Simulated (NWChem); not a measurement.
A series in which one site is exchanged, each optimised at PBE0/def2-SVP with NWChem, gas phase unless a solvent is named. For some, no frequency run checked for a minimum. def2 effective core potentials on Y, Sb, La, Bi; no spin-orbit coupling.

A: [CH3][La]([Cl])[Cl] (CH3Cl2La; site = La)
B: [CH3][Sb]([Cl])[Cl] (CH3Cl2Sb; site = Sb)
C: [CH3][Bi]([Cl])[Cl] (CH3BiCl2; site = Bi)
D: [CH3][Y]([Cl])[Cl] (CH₃Cl₂Y; site = Y)

Task: Rank them by lowest singlet excitation, PBE0/def2-SVPD, TDA (eV), lowest first.

Result: A (3.26), D (3.40), C (4.39), B (4.77)
